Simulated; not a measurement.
# Mo2WS6: from a guess to a relaxed structure, part 3 of 3

Where does this trial cell of Mo2WS6 go when cell and atoms are let free?

DFT PBE, scalar-relativistic, plane waves, PAW. The steps go on from the part before.

## Step 4: Final relaxation

The end of the coarse run is made exact in the group found at a tolerance of 0.06 Å and reduced to its primitive cell. The moments had died out, so spin is switched off.

File input.yaml:

```yaml
crystal:
  lattice:
    - [3.2042792814, 0.0, 0.0]
    - [-1.6021396407, 2.7749872585, 0.0]
    - [0.0, 0.0, 20.1278685326]
  atoms:
    - { symbol: Mo, position: [0.6666666667, 0.3333333333, 0.6662920235] }
    - { symbol: Mo, position: [0.3333333333, 0.6666666667, 0.3337079765] }
    - { symbol: W, position: [0.0, 0.0, 0.0] }
    - { symbol: S, position: [0.3333333333, 0.6666666667, 0.0782754677] }
    - { symbol: S, position: [0.6666666667, 0.3333333333, 0.4118533723] }
    - { symbol: S, position: [0.0, 0.0, 0.7444399193] }
    - { symbol: S, position: [0.3333333333, 0.6666666667, 0.5881466277] }
    - { symbol: S, position: [0.6666666667, 0.3333333333, 0.9217245323] }
    - { symbol: S, position: [0.0, 0.0, 0.2555600807] }
basis:
  ecutwfc: 420
kpoints:
  mp_grid: { grid: [12, 12, 2] }
hamiltonian:
  xc: pbe
scf:
  occupations: { method: gaussian, width: 0.1 }
output:
  forces: true
  stress: true
  eigenvalues: true
relax:
  adjacent_minimum: "off"
  f_tol: 0.01
  max_steps: 80
  cell: { stress_tol: 0.05 }
```

Run with:

```sh
$ dft run input.yaml --threads 1 --pin off --max-ram 2560MiB --backend cpu --events-out ev --progress --plain --runs-dir out
```

Log:

```text
Warning: RAYON_NUM_THREADS=1 ignored (pool sized by the plan → 1); use --threads N
Engine: dft, x86_64-unknown-linux-gnu
Pseudopotentials: kind: paw
Pseudopotential: Mo, paw, valence charge 14, recommended cutoff 420 eV (normal), Mo.paw
Pseudopotential: W, paw, valence charge 14, recommended cutoff 420 eV (normal), W.paw
Pseudopotential: S, paw, valence charge 6, recommended cutoff 420 eV (normal), S.paw
Functional definition: PBE
  parameter kappa = 0.804
  parameter beta = 0.06672455060314922
  exchange = pbe_x(kappa = kappa, mu = beta*pi^2/3)
  correlation = pbe_c(beta = beta)
Crystal: 9 atoms, lattice volume = 178.974 Å³
Basis set: ecut = 420 eV, 3571 PW (Γ), exchange–correlation on 48×48×270 points (8 copies of the dense FFT grid, shifted against one another)
Bands: 48, of which v1, the nominal top of the filled ones, is band 39 counted from 1 (38 counted from 0)
Symmetry: 12 space group operations
Space group: P-3m1 (ITA 164), of the structure as read, at distance tolerance 5.6e-5 Å
k-points: 38 of 288
Non-local potential: Mo, projectors of the file, l = 0: 3, l = 1: 2, l = 2: 2, l = 3: 1
Non-local potential: W, projectors of the file, l = 0: 3, l = 1: 2, l = 2: 2, l = 3: 1
Non-local potential: S, projectors of the file, l = 0: 2, l = 1: 2, l = 2: 2
PAW form: soft (Blöchl's): semilocal exchange-correlation on the pseudo side does not see the compensation charge
PAW one-centre angular grid: Mo, 590 points (default); XC on 64 Gauss nodes
PAW one-centre angular grid: W, 590 points (default); XC on 64 Gauss nodes
PAW one-centre angular grid: S, 110 points (default); XC on 64 Gauss nodes
Initial density: superposition of atomic densities (neutral atoms: chi_scale 0, normalization atom), corrected by the library's trained network
Initial wavefunctions: pseudopotential atomic-orbital guess
Functional: x = pbe(κ = 0.804, μ = 0.2195149727645171), c = pbe(β = 0.06672455060314922)
SCF iter   1: F=—  HF=-25714.528441 eV  |F-HF|=—  |Δ(HF+E_count)|=         —  Δρ=5.08e-3  dr2=5.23e-2  ethr=1.77e-3  ⟨swp⟩=6.2  Hψ=7679  notcnv=0
preconditioner: auto → LDOS  [metal: Δε(μ)=0.010 eV  Ē_g=7.470 eV  σ=0.100 eV  W_gap=0.06  n_scr=44 (ndim 8)  ℏωp=20.4 eV  f_vac=0.082  D(μ)=6.09/eV (n_scr^D=56)  β→1.0]
SCF iter   2: F=—  HF=-25714.526777 eV  |F-HF|=—  |Δ(HF+E_count)|=   1.66e-3  Δρ=1.92e-3  dr2=5.39e-3  ethr=6.71e-5  ⟨swp⟩=2.0  Hψ=3248  notcnv=0
SCF iter   3: F=—  HF=-25714.525184 eV  |F-HF|=—  |Δ(HF+E_count)|=   1.59e-3  Δρ=4.26e-4  dr2=3.40e-4  ethr=6.91e-6  ⟨swp⟩=2.0  Hψ=3098  notcnv=0
SCF iter   4: F=—  HF=-25714.525116 eV  |F-HF|=—  |Δ(HF+E_count)|=   6.85e-5  Δρ=8.28e-5  dr2=1.07e-5  ethr=4.36e-7  ⟨swp⟩=2.0  Hψ=2684  notcnv=0
SCF iter   5: F=—  HF=-25714.524973 eV  |F-HF|=—  |Δ(HF+E_count)|=   1.42e-4  Δρ=2.49e-5  dr2=1.64e-6  ethr=1.37e-8  ⟨swp⟩=2.0  Hψ=2888  notcnv=0
SCF iter   6: F=—  HF=-25714.524974 eV  |F-HF|=—  |Δ(HF+E_count)|=   3.50e-7  Δρ=6.44e-6  dr2=1.73e-7  ethr=2.10e-9  ⟨swp⟩=2.0  Hψ=2524  notcnv=0
SCF iter   7: F=-25714.524974 eV  HF=-25714.524974 eV  |F-HF|=1.69e-9  |Δ(HF+E_count)|=   2.84e-8  Δρ=1.05e-6  dr2=3.13e-9  ethr=1.28e-10  ⟨swp⟩=9.5  Hψ=7245  notcnv=0
SCF 1 converged in 7 iterations: F = -25714.524974 eV  dr2 = 3.13e-9
relax step   1: F+E_penalty+E_count = -25714.52497387 eV  Δ(F+E_penalty+E_count) = +0.000e0 eV  max|allowed force component| = 8.871e-2 eV/Å  Δτ_max = 0.0000 Å  P = +0.290 GPa  Ω = 178.974 Å³  (7 SCF iters, dr2 threshold 1.00e-7 eV, accepted)
Crystal: 9 atoms, lattice volume = 177.672 Å³
Basis set: ecut = 420 eV, 3535 PW (Γ), exchange–correlation on 48×48×270 points (8 copies of the dense FFT grid, shifted against one another)
Initial density: handed on by an earlier stage of this run
Initial wavefunctions: those handed on with the density
iter 1 solved again at ethr=5.94e-5 eV; its pass at ethr=3.10e-3 eV (dr2=4.63e-2 eV) is discarded
SCF iter   1: F=—  HF=-25714.528523 eV  |F-HF|=—  |Δ(HF+E_count)|=         —  Δρ=1.25e-3  dr2=4.61e-2  ethr=5.94e-5  ⟨swp⟩=1.8  Hψ=7806  notcnv=0
preconditioner: auto → LDOS  [metal: Δε(μ)=0.005 eV  Ē_g=7.456 eV  σ=0.100 eV  W_gap=0.03  n_scr=44 (ndim 8)  ℏωp=20.5 eV  f_vac=0.075  D(μ)=5.52/eV (n_scr^D=44)  β→1.0]
SCF iter   2: F=—  HF=-25714.527639 eV  |F-HF|=—  |Δ(HF+E_count)|=   8.84e-4  Δρ=4.14e-4  dr2=7.32e-4  ethr=5.90e-5  ⟨swp⟩=1.0  Hψ=1824  notcnv=0
SCF iter   3: F=—  HF=-25714.527429 eV  |F-HF|=—  |Δ(HF+E_count)|=   2.11e-4  Δρ=1.54e-4  dr2=1.20e-4  ethr=9.39e-7  ⟨swp⟩=2.0  Hψ=2825  notcnv=0
SCF iter   4: F=—  HF=-25714.527401 eV  |F-HF|=—  |Δ(HF+E_count)|=   2.75e-5  Δρ=2.19e-5  dr2=2.84e-6  ethr=1.54e-7  ⟨swp⟩=2.0  Hψ=2661  notcnv=0
SCF iter   5: F=-25714.527401 eV  HF=-25714.527401 eV  |F-HF|=3.74e-8  |Δ(HF+E_count)|=   5.50e-8  Δρ=6.04e-6  dr2=8.62e-8  ethr=1.15e-9  ⟨swp⟩=7.4  Hψ=7865  notcnv=0
SCF 2 converged in 5 iterations: F = -25714.527401 eV  dr2 = 8.62e-8
relax step   2: F+E_penalty+E_count = -25714.52740101 eV  Δ(F+E_penalty+E_count) = -2.427e-3 eV  max|allowed force component| = 2.376e-2 eV/Å  Δτ_max = 0.0138 Å  P = -0.019 GPa  Ω = 177.672 Å³  energy of the carried Pulay correction = +1.556e-4 eV  (5 SCF iters, dr2 threshold 9.00e-7 eV, accepted)
Crystal: 9 atoms, lattice volume = 178.154 Å³
iter 1 solved again at ethr=8.10e-6 eV; its pass at ethr=3.10e-3 eV (dr2=6.32e-3 eV) is discarded
SCF iter   1: F=—  HF=-25714.527875 eV  |F-HF|=—  |Δ(HF+E_count)|=         —  Δρ=4.16e-4  dr2=6.25e-3  ethr=8.10e-6  ⟨swp⟩=1.0  Hψ=6508  notcnv=0
preconditioner: auto → LDOS  [metal: Δε(μ)=0.010 eV  Ē_g=7.456 eV  σ=0.100 eV  W_gap=0.06  n_scr=44 (ndim 8)  ℏωp=20.4 eV  f_vac=0.078  D(μ)=5.78/eV (n_scr^D=44)  β→1.0]
SCF iter   2: F=—  HF=-25714.527767 eV  |F-HF|=—  |Δ(HF+E_count)|=   1.09e-4  Δρ=1.29e-4  dr2=5.74e-5  ethr=8.02e-6  ⟨swp⟩=1.0  Hψ=1824  notcnv=0
SCF iter   3: F=—  HF=-25714.527634 eV  |F-HF|=—  |Δ(HF+E_count)|=   1.33e-4  Δρ=5.18e-5  dr2=1.20e-5  ethr=7.36e-8  ⟨swp⟩=2.0  Hψ=2834  notcnv=0
SCF iter   4: F=—  HF=-25714.527631 eV  |F-HF|=—  |Δ(HF+E_count)|=   3.04e-6  Δρ=6.80e-6  dr2=1.95e-7  ethr=1.53e-8  ⟨swp⟩=2.0  Hψ=2694  notcnv=0
SCF iter   5: F=-25714.527631 eV  HF=-25714.527631 eV  |F-HF|=5.49e-9  |Δ(HF+E_count)|=   6.98e-9  Δρ=1.87e-6  dr2=1.04e-8  ethr=8.89e-11  ⟨swp⟩=6.3  Hψ=7364  notcnv=0
SCF 3 converged in 5 iterations: F = -25714.527631 eV  dr2 = 1.04e-8
relax step   3: F+E_penalty+E_count = -25714.52763075 eV  Δ(F+E_penalty+E_count) = -2.297e-4 eV  max|allowed force component| = 2.036e-3 eV/Å  Δτ_max = 0.0042 Å  P = -0.014 GPa  Ω = 178.154 Å³  energy of the carried Pulay correction = +9.777e-5 eV  (5 SCF iters, dr2 threshold 6.93e-8 eV, accepted)
Initial wavefunctions: pseudopotential atomic-orbital guess (no wavefunctions were taken with the density)
iter 1 solved again at ethr=3.19e-7 eV; its pass at ethr=3.10e-3 eV (dr2=2.49e-4 eV) is discarded
SCF iter   1: F=—  HF=-25714.527657 eV  |F-HF|=—  |Δ(HF+E_count)|=         —  Δρ=6.88e-6  dr2=4.77e-8  ethr=3.19e-7  ⟨swp⟩=3.6  Hψ=12435  notcnv=0
eigensolver tolerance schedule: the retry pair's looser diagonalisation over-reported the residual by 5218.24 of it (diagonalisation noise at 1.16 of the residual, at the tolerance the schedule requests for it); recorded, not acted on — ethr = c·dr2/N_el stays at c = 1.0e-1
preconditioner: auto → LDOS  [metal: Δε(μ)=0.008 eV  Ē_g=7.455 eV  σ=0.100 eV  W_gap=0.04  n_scr=44 (ndim 8)  ℏωp=20.4 eV  f_vac=0.078  D(μ)=5.75/eV (n_scr^D=44)  β→1.0]
SCF iter   2: F=—  HF=-25714.527536 eV  |F-HF|=—  |Δ(HF+E_count)|=   1.21e-4  Δρ=2.71e-6  dr2=2.74e-8  ethr=6.12e-11  ⟨swp⟩=3.7  Hψ=4442  notcnv=0
SCF iter   3: F=—  HF=-25714.527536 eV  |F-HF|=—  |Δ(HF+E_count)|=   5.70e-9  Δρ=8.19e-7  dr2=1.21e-9  ethr=3.52e-11  ⟨swp⟩=2.0  Hψ=2627  notcnv=0
SCF iter   4: F=—  HF=-25714.527536 eV  |F-HF|=—  |Δ(HF+E_count)|=  8.37e-11  Δρ=1.94e-7  dr2=1.17e-10  ethr=1.55e-12  ⟨swp⟩=2.2  Hψ=2828  notcnv=0
SCF iter   5: F=-25714.527536 eV  HF=-25714.527536 eV  |F-HF|=3.64e-12  |Δ(HF+E_count)|=  2.18e-11  Δρ=2.90e-8  dr2=3.66e-12  ethr=1.00e-12  ⟨swp⟩=6.7  Hψ=6947  notcnv=0
SCF 4 converged in 5 iterations: F = -25714.527536 eV  dr2 = 3.66e-12
relax step   4: F+E_penalty+E_count = -25714.52753624 eV  Δ(F+E_penalty+E_count) = +9.451e-5 eV  max|allowed force component| = 2.025e-3 eV/Å  Δτ_max = 0.0000 Å  P = -0.014 GPa  Ω = 178.154 Å³  stress off target by 2.02e-2 GPa  SCF on the basis re-selected at this cell (its energy is not comparable with the rows above)  (5 SCF iters)
basis re-selected at this cell: Δ(F+E_penalty+E_count) = +9.451e-5 eV, ΔP = -0.000 GPa vs the last step (what re-selecting the basis moved, of the pressure what is left beyond the Pulay correction that the steps carried, after the strain that the cell walked since its last selection, with what the two solves' SCF thresholds leave and, on support functions, any second-order correction that the steps lacked; it is no measure of the basis error at this ecutwfc). This SCF's stress stands 2.02e-2 GPa from its target on what of the cell is left free (relax.cell.stress_tol is 5.00e-2 GPa) and its largest allowed force component is 2.02e-3 eV/Å (relax.f_tol is 1.00e-2 eV/Å): within both
SCF converged after 5 iterations
Free energy (F): -25714.527536 eV
Harris-Foulkes:  -25714.527536 eV  (|F-HF|=3.64e-12)
Internal energy: -25714.498796 eV  (E = F + TS)
E sigma→0 (E₀):  -25714.513166 eV
Entropy (-TS):   -0.028740 eV (-3.193 meV/atom)
Fermi energy:    9.746967 eV
--- Per-component energies (eV) ---
  E_band       = -620.841834
  E_kinetic    = 1972.153645
  E_local      = -6754.115512  (includes V_loc(G=0)·N_el)
  E_nonlocal   = 456.320955
  E_hartree    = 2683.552913
  E_xc         = -1215.911798
  E_vxc        = -1220.646705  (∫ρ·V_xc dr)
  E_paw        = -18566.070705  (= ΣΔE_a)
  E_vpaw       = -441.660174  (= ΣTr[D̂ρ^β])
  E_aug_tail   = 0.000038  (compensation charges beyond the density's cutoff)
  E_ewald      = -4290.428332
  E_smearing   = -0.028740  (= −TS)
  E_closure    = 0.000000  (closes the sum)
  Σ components = -25714.527536   (vs F -25714.527536, Δ=0.00e0)
--- Forces (eV/Å), atoms counted from 1 ---
  atom   1  Mo     0.00000000    -0.00000000    -0.00004789
  atom   2  Mo    -0.00000000     0.00000000     0.00004789
  atom   3  W     -0.00000000     0.00000000     0.00000000
  atom   4  S      0.00000000    -0.00000000    -0.00202468
  atom   5  S      0.00000000    -0.00000000    -0.00073169
  atom   6  S      0.00000000    -0.00000000    -0.00071674
  atom   7  S     -0.00000000     0.00000000     0.00073169
  atom   8  S     -0.00000000     0.00000000     0.00202468
  atom   9  S     -0.00000000     0.00000000     0.00071674
  max |Σ_I F_I| component: 2.08e-17 eV/Å
--- Stress (GPa, compression-positive) ---
       -0.020151      -0.000000      -0.000000
       -0.000000      -0.020151       0.000000
        0.000000       0.000000      -0.002351
  P = ⅓ Tr σ = -0.0142 GPa (-0.142 kbar)
--- Band table (eV; the first three rows and the last of 38) ---
  k-point 0: bands = ["-65.1613", "-52.0532", "-52.0532", "-29.3334", "-29.3319", "-29.3319", "-26.0925", "-26.0925", "-26.0251", "-26.0251", "-26.0251", "-26.0251", "-5.6979", "-5.0538", "-5.0082", "-4.2284", "-3.9383", "-3.8515", "2.6018", "3.3375", "3.5351", "5.6390", "5.6390", "5.9181", "5.9181", "5.9208", "5.9208", "6.3013", "6.4961", "7.3874", "8.5231", "8.8468", "8.8468", "8.8485", "8.8485", "8.9695", "8.9695", "9.1505", "9.1575", "9.2461", "9.2461", "9.5051", "9.5051", "9.5227", "9.5227", "12.9097", "12.9097", "12.9312"]
  k-point 1: bands = ["-65.1613", "-52.0532", "-52.0532", "-29.3334", "-29.3319", "-29.3319", "-26.0925", "-26.0925", "-26.0251", "-26.0251", "-26.0251", "-26.0251", "-5.6979", "-5.0569", "-5.0046", "-4.2314", "-3.9290", "-3.8584", "2.6079", "3.2875", "3.5861", "5.6390", "5.6390", "5.9181", "5.9181", "5.9208", "5.9208", "6.1162", "6.9183", "7.0799", "8.8010", "8.8100", "8.8468", "8.8468", "8.8485", "8.8485", "8.9695", "8.9695", "9.2460", "9.2460", "9.2833", "9.5056", "9.5056", "9.5223", "9.5223", "12.9105", "12.9105", "12.9303"]
  k-point 2: bands = ["-65.1602", "-52.0509", "-52.0509", "-29.3535", "-29.3370", "-29.3295", "-26.0878", "-26.0878", "-26.0491", "-26.0491", "-26.0306", "-26.0306", "-5.5795", "-4.9473", "-4.9021", "-4.1955", "-3.9027", "-3.8193", "2.7481", "3.4743", "3.6680", "5.1779", "5.4406", "5.5498", "5.7051", "5.9774", "5.9808", "6.7051", "6.9024", "7.5959", "8.0044", "8.1796", "8.1854", "8.3783", "8.4496", "8.4569", "8.5969", "8.9959", "9.0203", "9.6799", "9.8278", "9.8566", "9.8744", "9.8834", "9.9007", "12.5699", "12.5977", "12.8159"]
  k-point 37: bands = ["-65.1436", "-52.0136", "-52.0136", "-29.5517", "-29.5517", "-29.2680", "-26.2689", "-26.2689", "-26.2689", "-26.2689", "-26.0132", "-26.0132", "-3.3233", "-3.3233", "-2.9738", "-2.9738", "-2.9638", "-2.9638", "3.6508", "3.8080", "3.8080", "4.1682", "4.2001", "4.2001", "4.2436", "4.3988", "4.3988", "5.5600", "5.5600", "5.6217", "5.8490", "5.8490", "5.8804", "5.9645", "6.1308", "6.1308", "10.1691", "10.2080", "10.2080", "10.3008", "10.4231", "10.4231", "10.5456", "10.5456", "10.6610", "12.7846", "12.8738", "12.8738"]
--- Relaxed structure (3 steps of the walk, 3 accepted, 1 SCFs on fresh bases) ---
  F+E_penalty+E_count = -25714.52753624 eV   max|allowed force component| = 2.025e-3 eV/Å   (the final SCF, on the basis selected at the relaxed cell)
  cell:  # Å, volume = 178.1545 Å³
    - [3.1959802818263228, -1.1680726544398291e-33, -9.344581235518633e-33]
    - [-1.5979901409131614, 2.767800114055745, -2.0444478179420542e-19]
    - [5.869853595251135e-32, -1.4829032737055267e-18, 20.139928770093025]
  atoms:
    - { symbol: Mo, position: [0.6666666666666667, 0.33333333333333337, 0.6662689938428883] }
    - { symbol: Mo, position: [0.33333333333333337, 0.6666666666666667, 0.33373100615711193] }
    - { symbol: W, position: [-8.275044636557096e-34, -4.3955359712239656e-34, -1.4364192555272068e-20] }
    - { symbol: S, position: [0.33333333333333337, 0.6666666666666667, 0.07874779948898208] }
    - { symbol: S, position: [0.6666666666666667, 0.33333333333333337, 0.412351522903131] }
    - { symbol: S, position: [6.11516961768489e-20, 1.22303392353696e-19, 0.7448955497436942] }
    - { symbol: S, position: [0.33333333333333337, 0.6666666666666667, 0.5876484770968692] }
    - { symbol: S, position: [0.6666666666666667, 0.33333333333333337, 0.921252200511018] }
    - { symbol: S, position: [-6.115169617684774e-20, -1.2230339235369729e-19, 0.255104450256306] }
```

Wall time 69 s (1 thread of Intel Xeon Platinum 8375C at 2.90GHz (Ice Lake), shared host); peak memory 0.62 GiB.

Step by step:

```csv
step,energy from step 1 (eV/cell),largest force component (eV/Å),pressure (GPa),volume (Å³)
1,0.0000,0.0887,0.29,178.97
2,-0.0024,0.0238,-0.02,177.67
3,-0.0027,0.0020,-0.01,178.15
4,-0.0026,0.0020,-0.01,178.15
```

Step 1 is the start. Step 4 repeats the geometry before it on a plane-wave basis chosen anew for that cell, so its energy need not be comparable with the rows above.

|  | before | after | change |
| --- | --- | --- | --- |
| a (Å) | 3.204 | 3.196 | -0.3 % |
| b (Å) | 3.204 | 3.196 | -0.3 % |
| c (Å) | 20.128 | 20.140 | +0.1 % |
| volume (Å³/atom) | 19.89 | 19.79 | -0.5 % |
| shortest distance (Å) | 2.428 | 2.431 | +0.1 % |
| space group (0.01 Å) | P-3m1 | P-3m1 | same |

The run keeps the 12 symmetry operations of the start, so it could not have lowered the symmetry.

## Step 5: Variant: mp_grid.shift [0.5, 0.5, 0.5], occupations.width 0.05, eigensolver.kind davidson

File input.yaml:

```yaml
crystal:
  lattice:
    - [3.1959802818, 0.0, 0.0]
    - [-1.5979901409, 2.7678001141, 0.0]
    - [0.0, 0.0, 20.1399287701]
  atoms:
    - { symbol: Mo, position: [0.6666666667, 0.3333333333, 0.6662689938] }
    - { symbol: Mo, position: [0.3333333333, 0.6666666667, 0.3337310062] }
    - { symbol: W, position: [0.0, 0.0, 0.0] }
    - { symbol: S, position: [0.3333333333, 0.6666666667, 0.0787477995] }
    - { symbol: S, position: [0.6666666667, 0.3333333333, 0.4123515229] }
    - { symbol: S, position: [0.0, 0.0, 0.7448955497] }
    - { symbol: S, position: [0.3333333333, 0.6666666667, 0.5876484771] }
    - { symbol: S, position: [0.6666666667, 0.3333333333, 0.9212522005] }
    - { symbol: S, position: [0.0, 0.0, 0.2551044503] }
basis:
  ecutwfc: 420
kpoints:
  mp_grid: { grid: [12, 12, 2], shift: [0.5, 0.5, 0.5] }
hamiltonian:
  xc: pbe
scf:
  occupations: { method: gaussian, width: 0.05 }
  eigensolver: { kind: davidson }
output:
  forces: true
  eigenvalues: true
  stress: true
```

Run with:

```sh
$ dft run input.yaml --threads 1 --pin off --max-ram 2560MiB --backend cpu --events-out ev --progress --plain --runs-dir out
```

Log, cut to the lines that bear on the results:

```text
Warning: crystal.symmetry: narrowed to the stabiliser of the k-point mesh — unitary ops 12 → 4; excluded 8 operations that carry a point of the 12×12×2 mesh (shift [0.5, 0.5, 0.5]) off the mesh (the run samples exactly the mesh kpoints.mp_grid names, as under crystal.symmetry.detect: [...]
Warning: RAYON_NUM_THREADS=1 ignored (pool sized by the plan → 1); use --threads N
[...]
[... 3 set-up lines as earlier in the session ...]
[...]
  atom   2  Mo    -0.00030251     0.00017465    -0.00086533
  atom   3  W      0.00000000    -0.00000000     0.00000000
  atom   4  S      0.01425321    -0.00822909    -0.03951703
  atom   5  S     -0.00447726     0.00258494    -0.01866073
  atom   6  S     -0.00550138     0.00317622    -0.02035019
  atom   7  S      0.00447726    -0.00258494     0.01866073
  atom   8  S     -0.01425321     0.00822909     0.03951703
[...]
--- Stress (GPa, compression-positive) ---
       -0.003057       0.125321       0.030556
        0.125321       0.141652      -0.017641
        0.030556      -0.017641      -0.159661
  P = ⅓ Tr σ = -0.0070 GPa (-0.070 kbar)
--- Band table (eV; the first three rows and the last of 78) ---
[...]
```

Wall time 42 s (1 thread of Intel Xeon Platinum 8375C at 2.90GHz (Ice Lake), shared host); peak memory 0.71 GiB.

| run | ending | energy change | pressure (GPa) | gap (eV) | force (eV/Å) | cycles | time |
| --- | --- | --- | --- | --- | --- | --- | --- |
| step 4 | converged | 0 | 0.0 | 0.00 | 0.00 | - | 69 s |
| variant | converged | -3.1 meV/atom (σ→0) | 0.0 | 0.00 | 0.04 | 7 | 42 s |

Changing the k-point mesh, smearing and solver moves the energy by -3.1 meV/atom (σ→0 values), and the largest force goes from 0.00 to 0.04 eV/Å. More than one kind of setting changed, and this run alone doesn't tell their shares apart.

## Step 6: Results

The summary covers parts 1 to 3. Changes of volume or cell count from the first structure of part 1.

```
                              quantity                                                                        value
symmetry at the end (tolerance 0.05 Å)                                                  space group P-3m1 (No. 164)
                     conventional cell  a = 3.196 Å, b = 3.196 Å, c = 20.140 Å, α = 90.00°, β = 90.00°, γ = 120.00°
                                volume                                                                19.79 Å³/atom
              energy over the elements                                                                -0.59 eV/atom
                       gap on the mesh                                                                 none (metal)
```

In words: The space group P-3m1 (No. 164) is kept, and the volume per atom shrinks by 8.6 % from the first guess. It lies below the elements, which doesn't yet make it stable: competing phases were not computed in this session. No finished test with a distortion of lower symmetry is shown, so the end may be a saddle point. Spin-orbit coupling is left out for W. Layers here are held mostly by dispersion, which this level lacks, so their spacing and the stiffness across them are unreliable there. Other magnetic orders were not searched.
